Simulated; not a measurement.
# Ti6VC8: the cost of one run

Method: DFT PBE, scalar-relativistic, plane waves, PAW.

3 further runs of the same task are left out: 1 that didn't finish, 2 set aside as unsound or not needed.

## Step 1: Starting point

It takes space group Fm-3m (No. 225, cubic). The conventional cell has a = 4.333 Å, b = 4.333 Å, c = 4.333 Å, α = 90.00°, β = 90.00°, γ = 90.00°. Around Ti (site symmetry m-3m) lie 6 C at 2.17 Å. C (site symmetry m-3m) is surrounded by 6 Ti at 2.17 Å.

As a file:

```
Ti C
1.0
     0.00000    2.16639    2.16639
     2.16639    0.00000    2.16639
     2.16639    2.16639    0.00000
Ti C
1 1
Cartesian
  0.0000 0.0000 0.0000
  2.1664 2.1664 2.1664
```

It goes back to an entry of the Materials Project.

This cell was relaxed beforehand with the same method: volume 10.17 Å³/atom, gap on the mesh none (metal).

## Step 2: Relaxing the first end

The supercell's rows are 0 -2 2; 0 -2 0; 2 -2 0 in vectors of the relaxed cell. Atom 1 is the V that will move.

input.yaml

```yaml
crystal:
  lattice:
    - [0.0, 4.3327798708, -4.3327798708]
    - [-4.3327798708, 0.0, -4.3327798708]
    - [-4.3327798708, 4.3327798708, 0.0]
  atoms:
    - { symbol: V, position: [0.0, 0.5, 0.0], spin: 2.0 }
    - { symbol: Ti, position: [0.0, 0.0, 0.0] }
    - { symbol: Ti, position: [0.5, 0.0, 0.0] }
    - { symbol: Ti, position: [0.0, 0.5, 0.5] }
    - { symbol: Ti, position: [0.5, 0.5, 0.5] }
    - { symbol: Ti, position: [0.0, 0.0, 0.5] }
    - { symbol: Ti, position: [0.5, 0.0, 0.5] }
    - { symbol: C, position: [0.75, 0.75, 0.25] }
    - { symbol: C, position: [0.25, 0.75, 0.25] }
    - { symbol: C, position: [0.75, 0.25, 0.25] }
    - { symbol: C, position: [0.25, 0.25, 0.25] }
    - { symbol: C, position: [0.75, 0.75, 0.75] }
    - { symbol: C, position: [0.25, 0.75, 0.75] }
    - { symbol: C, position: [0.75, 0.25, 0.75] }
    - { symbol: C, position: [0.25, 0.25, 0.75] }
basis:
  ecutwfc: 420
  xc_grid: 2
kpoints:
  mp_grid: { grid: [5, 5, 5], shift: [0.0, 0.0, 0.0] }
hamiltonian:
  xc: pbe
scf:
  occupations: { method: gaussian, width: 0.1 }
output:
  forces: true
  stress: false
  eigenvalues: true
  populations: true
  write_density: true
  write_potential: true
  elf: true
  volumetric_format: npy
magnetization:
  spin_polarized: true
relax:
  adjacent_minimum: "off"
  f_tol: 0.02
  max_steps: 60
```

The run is started by

```
$ dft run input.yaml --threads 4 --pin off --max-ram 10240MiB --backend cpu --events-out ev --progress --plain --runs-dir out
```

Q: Estimate wall time and peak memory on 4 threads of Intel Xeon at 2.50GHz (Skylake/Cascade Lake), shared host.

About 2.5 min, with a peak of 1.1 GiB.
